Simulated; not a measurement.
**Si2Br3: one candidate of a structure search**

Where does this trial cell of Si2Br3 go when cell and atoms are let free?

Program: an electronic-structure code. Level of theory: DFT PBE, scalar-relativistic, plane waves, PAW. These are calculated values, not measurements.

## 1. Starting point

Symmetry: P6/mmm, No. 191, hexagonal system. The conventional cell has a = 5.609 Å, b = 5.609 Å, c = 5.012 Å, α = 90.00°, β = 90.00°, γ = 120.00°. Si (site symmetry 6mm) is surrounded by 1 Si at 1.65 Å and 1 Br at 1.68 Å. Br (site symmetry -6m2) has 3 Br at 3.24 Å and 6 Si at 3.34 Å as nearest neighbours. Br (site symmetry 6/mmm) has 2 Si at 1.68 Å as nearest neighbours.

Coordinates:

```xyz
5
Lattice="5.6093 0.0000 0.0000 -2.8047 4.8578 0.0000 0.0000 0.0000 5.0118" Properties=species:S:1:pos:R:3 pbc="T T T"
Si    0.0000    0.0000    3.3333
Si    0.0000    0.0000    1.6785
Br    0.0000    3.2385    2.5059
Br    2.8047    1.6193    2.5059
Br    0.0000    0.0000    0.0000
```

Recipe of the guess: random cell by space group and Wyckoff sites (P6/mmm, No. 191). The dimensions are guesses.

## 2. A first look at the guess

Contents of input.yaml:

```yaml
crystal:
  lattice:
    - [5.60932753, 0.0, 0.0]
    - [-2.80466376, 4.85782013, 0.0]
    - [0.0, 0.0, 5.01178923]
  atoms:
    - { symbol: Si, position: [0.0, 0.0, 0.66509596] }
    - { symbol: Si, position: [0.0, 0.0, 0.33490404] }
    - { symbol: Br, position: [0.33333333, 0.66666667, 0.5] }
    - { symbol: Br, position: [0.66666667, 0.33333333, 0.5] }
    - { symbol: Br, position: [0.0, 0.0, 0.0] }
basis:
  ecutwfc: 420
kpoints:
  mp_grid: { grid: [6, 6, 4] }
hamiltonian:
  xc: pbe
scf:
  occupations: { method: gaussian, width: 0.1 }
  lower_state_search: "off"
output:
  forces: true
  stress: true
  eigenvalues: true
```

The run is started by

```
> dft run input.yaml --threads 1 --pin off --max-ram 2560MiB --backend cpu --events-out ev --progress --plain --runs-dir out
```

Log, cut to the lines that bear on the results:

```text
Warning: RAYON_NUM_THREADS=1 ignored (pool sized by the plan → 1); use --threads N
[...]
Pseudopotentials: kind: paw
Pseudopotential: Si, paw, valence charge 4, recommended cutoff 420 eV (normal), Si.paw
Pseudopotential: Br, paw, valence charge 7, recommended cutoff 420 eV (normal), Br.paw
Functional definition: PBE
[...]
Crystal: 5 atoms, lattice volume = 136.567 Å³
Basis set: ecut = 420 eV, 2693 PW (Γ), exchange–correlation on 80×80×72 points (8 copies of the dense FFT grid, shifted against one another)
Bands: 20, of which v1, the nominal top of the filled ones, is band 15 counted from 1 (14 counted from 0)
Symmetry: 24 space group operations
Space group: P6/mmm (ITA 191), of the structure as read, at distance tolerance 5.1e-5 Å
k-points: 21 of 144
[...]
SCF iter   1: F=—  HF=-9601.109462 eV  |F-HF|=—  |Δ(HF+E_count)|=         —  Δρ=5.20e-3  dr2=4.92e-2  ethr=1.77e-3  ⟨swp⟩=10.3  Hψ=3326  notcnv=0
[...]
SCF iter   7: F=-9601.103196 eV  HF=-9601.103196 eV  |F-HF|=1.46e-8  |Δ(HF+E_count)|=   7.62e-8  Δρ=3.97e-6  dr2=2.97e-8  ethr=3.45e-10  ⟨swp⟩=10.9  Hψ=2546  notcnv=0
[...]
SCF converged after 7 iterations
Free energy (F): -9601.103196 eV
[...]
E sigma→0 (E₀):  -9601.092065 eV
Entropy (-TS):   -0.022263 eV (-4.453 meV/atom)
Fermi energy:    4.473729 eV
[...]
--- Forces (eV/Å), atoms counted from 1 ---
  atom   1  Si     0.00000000     0.00000000    -4.84517906
  atom   2  Si    -0.00000000    -0.00000000     4.84517906
  atom   3  Br     0.00000000     0.00000000    -0.00000000
  atom   4  Br    -0.00000000     0.00000000     0.00000000
  atom   5  Br     0.00000000     0.00000000     0.00000000
[...]
--- Stress (GPa, compression-positive) ---
        1.763091       0.000000      -0.000000
       -0.000000       1.763091      -0.000000
       -0.000000      -0.000000     142.030321
  P = ⅓ Tr σ = 48.5188 GPa (485.188 kbar)
--- Band table (eV; the first three rows and the last of 21) ---
  k-point 0: bands = ["-17.9493", "-10.2064", "-9.4465", "-9.0963", "-5.0607", "-4.2041", "-4.2041", "1.0133", "1.0133", "1.7860", "1.8225", "1.8225", "3.0895", "4.5212", "4.5212", "5.7989", "5.7989", "6.8419", "8.5551", "9.0791"]
[...]
```

It took 7.9 s on 1 thread of Intel Xeon at 2.50GHz (Skylake/Cascade Lake), shared host; peak memory 0.39 GiB.

From the probe: pressure 48.5 GPa, largest force 4.85 eV/Å, gap on this mesh none (metal). A guess like this is first relaxed loosely on the coarse mesh.

## 3. A loose first relaxation

input.yaml: that of step 2 with these lines changed.

```diff
@@ -24 +24,6 @@
   eigenvalues: true
+relax:
+  adjacent_minimum: "off"
+  f_tol: 0.04
+  max_steps: 70
+  cell: { stress_tol: 0.4 }
```

The run is started by

```
> dft run input.yaml --threads 1 --pin off --max-ram 2560MiB --backend cpu --events-out ev --progress --plain --runs-dir out
```

Log:

```text
Warning: RAYON_NUM_THREADS=1 ignored (pool sized by the plan → 1); use --threads N
Engine: dft, x86_64-unknown-linux-gnu
Pseudopotentials: kind: paw
Pseudopotential: Si, paw, valence charge 4, recommended cutoff 420 eV (normal), Si.paw
Pseudopotential: Br, paw, valence charge 7, recommended cutoff 420 eV (normal), Br.paw
Functional definition: PBE
  parameter kappa = 0.804
  parameter beta = 0.06672455060314922
  exchange = pbe_x(kappa = kappa, mu = beta*pi^2/3)
  correlation = pbe_c(beta = beta)
Crystal: 5 atoms, lattice volume = 136.567 Å³
Basis set: ecut = 420 eV, 2693 PW (Γ), exchange–correlation on 80×80×72 points (8 copies of the dense FFT grid, shifted against one another)
Bands: 20, of which v1, the nominal top of the filled ones, is band 15 counted from 1 (14 counted from 0)
Symmetry: 24 space group operations
Space group: P6/mmm (ITA 191), of the structure as read, at distance tolerance 5.1e-5 Å
k-points: 21 of 144
Non-local potential: Si, projectors of the file, l = 0: 2, l = 1: 2, l = 2: 2
Non-local potential: Br, projectors of the file, l = 0: 2, l = 1: 2, l = 2: 2
PAW form: soft (Blöchl's): semilocal exchange-correlation on the pseudo side does not see the compensation charge
PAW one-centre angular grid: Si, 110 points (default); XC on 64 Gauss nodes
PAW one-centre angular grid: Br, 110 points (default); XC on 64 Gauss nodes
Initial density: superposition of atomic densities (neutral atoms: chi_scale 0, normalization atom), corrected by the library's trained network
Initial wavefunctions: pseudopotential atomic-orbital guess
Functional: x = pbe(κ = 0.804, μ = 0.2195149727645171), c = pbe(β = 0.06672455060314922)
SCF iter   1: F=—  HF=-9601.109465 eV  |F-HF|=—  |Δ(HF+E_count)|=         —  Δρ=5.20e-3  dr2=4.92e-2  ethr=1.77e-3  ⟨swp⟩=10.3  Hψ=3326  notcnv=0
preconditioner: auto → LDOS  [metal: Δε(μ)=0.015 eV  Ē_g=9.231 eV  σ=0.100 eV  W_gap=0.09  n_scr=20 (ndim 8)  ℏωp=16.5 eV  f_vac=0.114  D(μ)=4.40/eV (n_scr^D=26)  β→1.0]
SCF iter   2: F=—  HF=-9601.100733 eV  |F-HF|=—  |Δ(HF+E_count)|=   8.73e-3  Δρ=2.18e-3  dr2=3.95e-3  ethr=1.70e-4  ⟨swp⟩=2.2  Hψ=911  notcnv=0  defer=12
SCF iter   3: F=—  HF=-9601.103198 eV  |F-HF|=—  |Δ(HF+E_count)|=   2.47e-3  Δρ=5.66e-4  dr2=5.69e-4  ethr=1.36e-5  ⟨swp⟩=2.2  Hψ=740  notcnv=0  defer=12
SCF iter   4: F=—  HF=-9601.103191 eV  |F-HF|=—  |Δ(HF+E_count)|=   7.17e-6  Δρ=1.44e-4  dr2=4.18e-5  ethr=1.96e-6  ⟨swp⟩=2.6  Hψ=689  notcnv=0  defer=12
SCF iter   5: F=—  HF=-9601.103197 eV  |F-HF|=—  |Δ(HF+E_count)|=   5.32e-6  Δρ=4.37e-5  dr2=3.63e-6  ethr=1.44e-7  ⟨swp⟩=2.5  Hψ=723  notcnv=0  defer=12
SCF iter   6: F=—  HF=-9601.103197 eV  |F-HF|=—  |Δ(HF+E_count)|=   5.51e-8  Δρ=1.54e-5  dr2=4.77e-7  ethr=1.25e-8  ⟨swp⟩=2.2  Hψ=658  notcnv=0  defer=12
SCF iter   7: F=-9601.103196 eV  HF=-9601.103196 eV  |F-HF|=1.43e-8  |Δ(HF+E_count)|=   7.61e-8  Δρ=3.95e-6  dr2=2.93e-8  ethr=3.45e-10  ⟨swp⟩=10.8  Hψ=2524  notcnv=0
SCF 1 converged in 7 iterations: F = -9601.103196 eV  dr2 = 2.93e-8
relax step   1: F+E_penalty+E_count = -9601.10319646 eV  Δ(F+E_penalty+E_count) = +0.000e0 eV  max|allowed force component| = 4.845e0 eV/Å  Δτ_max = 0.0000 Å  P = +48.519 GPa  Ω = 136.567 Å³  (7 SCF iters, dr2 threshold 1.00e-7 eV, accepted)
Crystal: 5 atoms, lattice volume = 143.418 Å³
Basis set: ecut = 420 eV, 2801 PW (Γ), exchange–correlation on 80×80×72 points (8 copies of the dense FFT grid, shifted against one another)
Initial density: handed on by an earlier stage of this run
Initial wavefunctions: those handed on with the density
iter 1 solved again at ethr=5.33e-4 eV; its pass at ethr=3.10e-3 eV (dr2=1.54e-1 eV) is discarded
SCF iter   1: F=—  HF=-9606.339655 eV  |F-HF|=—  |Δ(HF+E_count)|=         —  Δρ=1.01e-2  dr2=1.60e-1  ethr=5.33e-4  ⟨swp⟩=1.2  Hψ=2933  notcnv=0
preconditioner: auto → LDOS  [metal: Δε(μ)=0.078 eV  Ē_g=8.935 eV  σ=0.100 eV  W_gap=0.40  n_scr=20 (ndim 8)  ℏωp=16.1 eV  f_vac=0.117  D(μ)=2.91/eV (n_scr^D=20)  β→1.0]
SCF iter   2: F=—  HF=-9606.277477 eV  |F-HF|=—  |Δ(HF+E_count)|=   6.22e-2  Δρ=3.08e-3  dr2=1.02e-2  ethr=5.33e-4  ⟨swp⟩=2.9  Hψ=875  notcnv=0
SCF iter   3: F=—  HF=-9606.276261 eV  |F-HF|=—  |Δ(HF+E_count)|=   1.22e-3  Δρ=8.05e-4  dr2=1.74e-3  ethr=3.51e-5  ⟨swp⟩=2.6  Hψ=858  notcnv=0
SCF iter   4: F=—  HF=-9606.276068 eV  |F-HF|=—  |Δ(HF+E_count)|=   1.93e-4  Δρ=3.02e-4  dr2=3.05e-4  ethr=6.00e-6  ⟨swp⟩=2.1  Hψ=651  notcnv=0
SCF iter   5: F=—  HF=-9606.275930 eV  |F-HF|=—  |Δ(HF+E_count)|=   1.38e-4  Δρ=5.88e-5  dr2=7.52e-6  ethr=1.05e-6  ⟨swp⟩=2.4  Hψ=609  notcnv=0
SCF iter   6: F=—  HF=-9606.275929 eV  |F-HF|=—  |Δ(HF+E_count)|=   1.23e-6  Δρ=2.33e-5  dr2=5.73e-7  ethr=2.59e-8  ⟨swp⟩=2.2  Hψ=692  notcnv=0
SCF iter   7: F=-9606.275929 eV  HF=-9606.275929 eV  |F-HF|=4.58e-9  |Δ(HF+E_count)|=   1.10e-7  Δρ=5.88e-6  dr2=2.35e-8  ethr=1.72e-9  ⟨swp⟩=8.8  Hψ=2306  notcnv=0
SCF 2 converged in 7 iterations: F = -9606.275929 eV  dr2 = 2.35e-8
relax step   2: F+E_penalty+E_count = -9606.27592936 eV  Δ(F+E_penalty+E_count) = -5.173e0 eV  max|allowed force component| = 7.120e-2 eV/Å  Δτ_max = 0.0185 Å  P = +34.960 GPa  Ω = 143.418 Å³  energy of the carried Pulay correction = -8.702e-4 eV  (7 SCF iters, dr2 threshold 5.00e-7 eV, accepted)
Crystal: 5 atoms, lattice volume = 150.426 Å³
Basis set: ecut = 420 eV, 2947 PW (Γ), exchange–correlation on 80×80×72 points (8 copies of the dense FFT grid, shifted against one another)
iter 1 solved again at ethr=2.01e-3 eV; its pass at ethr=3.10e-3 eV (dr2=5.84e-1 eV) is discarded
SCF iter   1: F=—  HF=-9610.206957 eV  |F-HF|=—  |Δ(HF+E_count)|=         —  Δρ=1.30e-2  dr2=5.86e-1  ethr=2.01e-3  ⟨swp⟩=1.0  Hψ=2765  notcnv=0
preconditioner: auto → LDOS  [metal: Δε(μ)=0.042 eV  Ē_g=8.643 eV  σ=0.100 eV  W_gap=0.23  n_scr=20 (ndim 8)  ℏωp=15.7 eV  f_vac=0.131  D(μ)=4.20/eV (n_scr^D=26)  β→1.0]
SCF iter   2: F=—  HF=-9610.031219 eV  |F-HF|=—  |Δ(HF+E_count)|=   1.76e-1  Δρ=5.93e-3  dr2=3.80e-2  ethr=2.01e-3  ⟨swp⟩=3.0  Hψ=752  notcnv=0
SCF iter   3: F=—  HF=-9610.049523 eV  |F-HF|=—  |Δ(HF+E_count)|=   1.83e-2  Δρ=1.32e-3  dr2=5.16e-3  ethr=1.31e-4  ⟨swp⟩=2.4  Hψ=893  notcnv=0  defer=12
SCF iter   4: F=—  HF=-9610.049071 eV  |F-HF|=—  |Δ(HF+E_count)|=   4.52e-4  Δρ=3.10e-4  dr2=1.21e-4  ethr=1.78e-5  ⟨swp⟩=2.4  Hψ=654  notcnv=0  defer=12
SCF iter   5: F=—  HF=-9610.048990 eV  |F-HF|=—  |Δ(HF+E_count)|=   8.13e-5  Δρ=8.74e-5  dr2=8.35e-6  ethr=4.16e-7  ⟨swp⟩=2.1  Hψ=672  notcnv=0  defer=12
SCF iter   6: F=—  HF=-9610.048995 eV  |F-HF|=—  |Δ(HF+E_count)|=   4.61e-6  Δρ=3.31e-5  dr2=1.09e-6  ethr=2.88e-8  ⟨swp⟩=2.4  Hψ=631  notcnv=0  defer=12
SCF iter   7: F=-9610.048995 eV  HF=-9610.048995 eV  |F-HF|=8.15e-8  |Δ(HF+E_count)|=   1.16e-7  Δρ=6.26e-6  dr2=1.13e-7  ethr=1.72e-9  ⟨swp⟩=9.8  Hψ=2356  notcnv=0
SCF 3 converged in 7 iterations: F = -9610.048995 eV  dr2 = 1.13e-7
relax step   3: F+E_penalty+E_count = -9610.04899486 eV  Δ(F+E_penalty+E_count) = -3.773e0 eV  max|allowed force component| = 8.775e-4 eV/Å  Δτ_max = 0.0005 Å  P = +27.292 GPa  Ω = 150.426 Å³  energy of the carried Pulay correction = -1.718e-3 eV  (7 SCF iters, dr2 threshold 5.00e-7 eV, accepted)
[... from here on, the SCF cycles and remarks between the steps are left out ...]
relax step   4: F+E_penalty+E_count = -9613.19252509 eV  Δ(F+E_penalty+E_count) = -3.144e0 eV  max|allowed force component| = 6.112e-1 eV/Å  Δτ_max = 0.0013 Å  P = +21.364 GPa  Ω = 149.745 Å³  energy of the carried Pulay correction = -1.637e-3 eV  (6 SCF iters, dr2 threshold 5.00e-7 eV, accepted)
relax step   5: F+E_penalty+E_count = -9615.26776614 eV  Δ(F+E_penalty+E_count) = -2.075e0 eV  max|allowed force component| = 3.878e-1 eV/Å  Δτ_max = 0.0056 Å  P = +14.194 GPa  Ω = 155.437 Å³  energy of the carried Pulay correction = -2.299e-3 eV  (6 SCF iters, dr2 threshold 5.00e-7 eV, accepted)
relax step   6: F+E_penalty+E_count = -9616.61665778 eV  Δ(F+E_penalty+E_count) = -1.349e0 eV  max|allowed force component| = 8.015e-2 eV/Å  Δτ_max = 0.0067 Å  P = +8.811 GPa  Ω = 161.901 Å³  energy of the carried Pulay correction = -3.020e-3 eV  (6 SCF iters, dr2 threshold 5.00e-7 eV, accepted)
relax step   7: F+E_penalty+E_count = -9617.53928227 eV  Δ(F+E_penalty+E_count) = -9.226e-1 eV  max|allowed force component| = 4.751e-1 eV/Å  Δτ_max = 0.0030 Å  P = +5.937 GPa  Ω = 168.729 Å³  energy of the carried Pulay correction = -3.749e-3 eV  (9 SCF iters, dr2 threshold 5.00e-7 eV, accepted)
relax step   8: F+E_penalty+E_count = -9618.26164076 eV  Δ(F+E_penalty+E_count) = -7.224e-1 eV  max|allowed force component| = 4.818e-1 eV/Å  Δτ_max = 0.0160 Å  P = +3.716 GPa  Ω = 173.350 Å³  energy of the carried Pulay correction = -4.224e-3 eV  (6 SCF iters, dr2 threshold 5.00e-7 eV, accepted)
relax step   9: F+E_penalty+E_count = -9618.69366380 eV  Δ(F+E_penalty+E_count) = -4.320e-1 eV  max|allowed force component| = 7.084e-1 eV/Å  Δτ_max = 0.0001 Å  P = +1.464 GPa  Ω = 175.029 Å³  energy of the carried Pulay correction = -4.393e-3 eV  (6 SCF iters, dr2 threshold 5.00e-7 eV, accepted)
relax step  10: F+E_penalty+E_count = -9618.82010434 eV  Δ(F+E_penalty+E_count) = -1.264e-1 eV  max|allowed force component| = 4.035e-1 eV/Å  Δτ_max = 0.0120 Å  P = +0.189 GPa  Ω = 174.874 Å³  energy of the carried Pulay correction = -4.378e-3 eV  (6 SCF iters, dr2 threshold 5.00e-7 eV, accepted)
relax step  11: F+E_penalty+E_count = -9618.82847189 eV  Δ(F+E_penalty+E_count) = -8.368e-3 eV  max|allowed force component| = 4.349e-2 eV/Å  Δτ_max = 0.0098 Å  P = +0.039 GPa  Ω = 174.613 Å³  energy of the carried Pulay correction = -4.351e-3 eV  (5 SCF iters, dr2 threshold 5.00e-7 eV, accepted)
relax step  12: F+E_penalty+E_count = -9618.82854829 eV  Δ(F+E_penalty+E_count) = -7.640e-5 eV  max|allowed force component| = 1.047e-3 eV/Å  Δτ_max = 0.0010 Å  P = +0.016 GPa  Ω = 174.779 Å³  energy of the carried Pulay correction = -4.368e-3 eV  (4 SCF iters, dr2 threshold 1.18e-7 eV, accepted)
relax step  13: F+E_penalty+E_count = -9619.19337378 eV  Δ(F+E_penalty+E_count) = -3.648e-1 eV  max|allowed force component| = 1.178e-1 eV/Å  Δτ_max = 0.0000 Å  P = +1.547 GPa  Ω = 174.779 Å³  stress off target by 4.12e0 GPa  SCF on the basis re-selected at this cell (its energy is not comparable with the rows above)  (6 SCF iters)
relax step  14: F+E_penalty+E_count = -9619.25777559 eV  Δ(F+E_penalty+E_count) = -6.440e-2 eV  max|allowed force component| = 1.650e-2 eV/Å  Δτ_max = 0.0097 Å  P = +0.423 GPa  Ω = 179.375 Å³  energy of the carried Pulay correction = -3.302e-4 eV  (6 SCF iters, dr2 threshold 5.00e-7 eV, accepted)
relax step  15: F+E_penalty+E_count = -9619.26168172 eV  Δ(F+E_penalty+E_count) = -3.906e-3 eV  max|allowed force component| = 2.518e-2 eV/Å  Δτ_max = 0.0027 Å  P = -0.035 GPa  Ω = 181.967 Å³  energy of the carried Pulay correction = -5.378e-4 eV  (5 SCF iters, dr2 threshold 5.00e-7 eV, accepted)
iter 1 solved again at ethr=8.66e-7 eV; its pass at ethr=3.10e-3 eV (dr2=2.51e-4 eV) is discarded
SCF iter   1: F=—  HF=-9619.262185 eV  |F-HF|=—  |Δ(HF+E_count)|=         —  Δρ=2.51e-5  dr2=3.41e-7  ethr=8.66e-7  ⟨swp⟩=3.0  Hψ=3835  notcnv=0
eigensolver tolerance schedule: the retry pair's looser diagonalisation over-reported the residual by 734.38 of it (diagonalisation noise at 0.26 of the residual, at the tolerance the schedule requests for it); recorded, not acted on — ethr = c·dr2/N_el stays at c = 1.0e-1
preconditioner: auto → LDOS  [insulator: Δε(μ)=0.109 eV  Ē_g=8.173 eV  σ=0.100 eV  W_gap=0.55  n_scr=22 (ndim 8)  ℏωp=14.8 eV  f_vac=0.181  D(μ)=2.09/eV (n_scr^D=8)  ε∞_Penn≈4.3  β→1.0]
SCF iter   2: F=—  HF=-9619.262170 eV  |F-HF|=—  |Δ(HF+E_count)|=   1.44e-5  Δρ=5.19e-6  dr2=6.62e-8  ethr=1.18e-9  ⟨swp⟩=3.4  Hψ=981  notcnv=0
SCF iter   3: F=—  HF=-9619.262170 eV  |F-HF|=—  |Δ(HF+E_count)|=   4.54e-9  Δρ=2.06e-6  dr2=9.64e-9  ethr=2.28e-10  ⟨swp⟩=2.1  Hψ=708  notcnv=0
SCF iter   4: F=-9619.262170 eV  HF=-9619.262170 eV  |F-HF|=3.00e-9  |Δ(HF+E_count)|=  7.19e-10  Δρ=9.49e-7  dr2=1.23e-9  ethr=1.10e-11  ⟨swp⟩=7.6  Hψ=2131  notcnv=0
SCF 16 converged in 4 iterations: F = -9619.262170 eV  dr2 = 1.23e-9
relax step  16: F+E_penalty+E_count = -9619.26217030 eV  Δ(F+E_penalty+E_count) = -4.886e-4 eV  max|allowed force component| = 2.496e-2 eV/Å  Δτ_max = 0.0000 Å  P = -0.038 GPa  Ω = 181.967 Å³  stress off target by 1.37e-1 GPa  SCF on the basis re-selected at this cell (its energy is not comparable with the rows above)  (4 SCF iters)
basis re-selected at this cell: Δ(F+E_penalty+E_count) = -4.886e-4 eV, ΔP = -0.003 GPa vs the last step (what re-selecting the basis moved, of the pressure what is left beyond the Pulay correction that the steps carried, after the strain that the cell walked since its last selection, with what the two solves' SCF thresholds leave and, on support functions, any second-order correction that the steps lacked; it is no measure of the basis error at this ecutwfc). This SCF's stress stands 1.37e-1 GPa from its target on what of the cell is left free (relax.cell.stress_tol is 4.00e-1 GPa) and its largest allowed force component is 2.50e-2 eV/Å (relax.f_tol is 4.00e-2 eV/Å): within both
SCF converged after 4 iterations
Free energy (F): -9619.262170 eV
Harris-Foulkes:  -9619.262170 eV  (|F-HF|=3.00e-9)
Internal energy: -9619.251729 eV  (E = F + TS)
E sigma→0 (E₀):  -9619.256950 eV
Entropy (-TS):   -0.010442 eV (-2.088 meV/atom)
Fermi energy:    2.387023 eV
--- Per-component energies (eV) ---
  E_band       = -113.364143
  E_kinetic    = 467.313823
  E_local      = -1108.583397  (includes V_loc(G=0)·N_el)
  E_nonlocal   = 263.959859
  E_hartree    = 348.481395
  E_xc         = -896.784485
  E_vxc        = -394.649366  (∫ρ·V_xc dr)
  E_paw        = -7763.954652  (= ΣΔE_a)
  E_vpaw       = -38.368365  (= ΣTr[D̂ρ^β])
  E_aug_tail   = 0.000016  (compensation charges beyond the density's cutoff)
  E_ewald      = -929.684287
  E_smearing   = -0.010442  (= −TS)
  E_closure    = -0.000000  (closes the sum)
  Σ components = -9619.262170   (vs F -9619.262170, Δ=0.00e0)
--- Forces (eV/Å), atoms counted from 1 ---
  atom   1  Si     0.00000000    -0.00000000     0.02495554
  atom   2  Si    -0.00000000     0.00000000    -0.02495554
  atom   3  Br     0.00000000    -0.00000000    -0.00000000
  atom   4  Br    -0.00000000     0.00000000     0.00000000
  atom   5  Br    -0.00000000     0.00000000     0.00000000
  max |Σ_I F_I| component: 5.55e-17 eV/Å
--- Stress (GPa, compression-positive) ---
        0.011772      -0.000000       0.000000
       -0.000000       0.011772      -0.000000
        0.000000      -0.000000      -0.137186
  P = ⅓ Tr σ = -0.0379 GPa (-0.379 kbar)
--- Band table (eV; the first three rows and the last of 21) ---
  k-point 0: bands = ["-13.5284", "-13.3037", "-11.7673", "-6.1782", "-5.3410", "-2.0343", "-2.0343", "-1.4256", "-1.3788", "-1.3788", "-0.5290", "-0.5290", "0.4420", "1.1822", "1.4096", "3.4175", "3.4175", "4.2318", "4.2318", "5.9350"]
  k-point 1: bands = ["-13.5032", "-13.3297", "-11.7673", "-6.5034", "-4.6357", "-2.0340", "-2.0340", "-1.9920", "-1.2810", "-1.2810", "-0.6890", "-0.6890", "0.0754", "0.4405", "3.1783", "3.6418", "3.6418", "4.2012", "4.2012", "6.2159"]
  k-point 2: bands = ["-13.4661", "-13.3677", "-11.7673", "-6.6892", "-3.5063", "-3.1761", "-2.0336", "-2.0336", "-1.0424", "-1.0424", "-0.9858", "-0.9858", "-0.1950", "0.4390", "3.9508", "3.9508", "4.0974", "4.0974", "4.4367", "6.4258"]
  k-point 20: bands = ["-13.4551", "-12.6063", "-12.6063", "-7.3556", "-3.4905", "-2.8753", "-1.4086", "-1.4086", "-1.3735", "-1.3735", "-1.2617", "-0.4631", "-0.4631", "1.8351", "3.0384", "3.0384", "4.5284", "4.5284", "4.7314", "7.3949"]
--- Relaxed structure (14 steps of the walk, 14 accepted, 2 SCFs on fresh bases) ---
  F+E_penalty+E_count = -9619.26217030 eV   max|allowed force component| = 2.496e-2 eV/Å   (the final SCF, on the basis selected at the relaxed cell)
  cell:  # Å, volume = 181.9673 Å³
    - [5.31354924166768, -2.734533694702692e-9, -4.485762112060639e-17]
    - [-2.6567746184656644, 4.601668628911018, 2.242881054031077e-17]
    - [-4.0079125603649904e-17, 4.561416082969517e-34, 7.442063506283102]
  atoms:
    - { symbol: Si, position: [1.6885552950499492e-19, 1.0034198344118008e-28, 0.6548824667113871] }
    - { symbol: Si, position: [-1.6885552950499646e-19, -1.0034194156512277e-28, 0.34511753328861294] }
    - { symbol: Br, position: [0.33333333333333326, 0.6666666666666666, 0.49999999999999994] }
    - { symbol: Br, position: [0.6666666666666666, 0.33333333333333326, 0.49999999999999994] }
    - { symbol: Br, position: [3.514707334463088e-35, -1.850145293985398e-35, 2.0767714638831377e-19] }
```

It took 2.5 min on 1 thread of Intel Xeon at 2.50GHz (Skylake/Cascade Lake), shared host; peak memory 0.43 GiB.

Step by step:

```csv
step,E - E(step 1) (eV/cell),largest force component (eV/Å),pressure (GPa),volume (Å³)
1,0.0000,4.8452,48.52,136.57
2,-5.1727,0.0712,34.96,143.42
3,-8.9458,0.0009,27.29,150.43
4,-12.0893,0.6112,21.36,149.74
5,-14.1646,0.3878,14.19,155.44
6,-15.5135,0.0802,8.81,161.90
7,-16.4361,0.4751,5.94,168.73
8,-17.1584,0.4818,3.72,173.35
9,-17.5905,0.7084,1.46,175.03
10,-17.7169,0.4035,0.19,174.87
11,-17.7253,0.0435,0.04,174.61
12,-17.7254,0.0010,0.02,174.78
13,-18.0902,0.1178,1.55,174.78
14,-18.1546,0.0165,0.42,179.38
15,-18.1585,0.0252,-0.03,181.97
16,-18.1590,0.0250,-0.04,181.97
```

Step 1 is the start. Steps 13, 16 each repeat the geometry before them on a plane-wave basis chosen anew, so the energy can jump there without any move.

|  | before | after | change |
| --- | --- | --- | --- |
| a (Å) | 5.609 | 5.314 | -5.3 % |
| b (Å) | 5.609 | 5.314 | -5.3 % |
| c (Å) | 5.012 | 7.442 | +48.5 % |
| volume (Å³/atom) | 27.31 | 36.39 | +33.2 % |
| shortest distance (Å) | 1.655 | 2.305 | +39.3 % |
| space group (0.01 Å) | P6/mmm | P6/mmm | same |


Forces and stress were held to the start's 24 operations: a distortion of lower symmetry was not tested.

(Continued in part 2 of 2.)
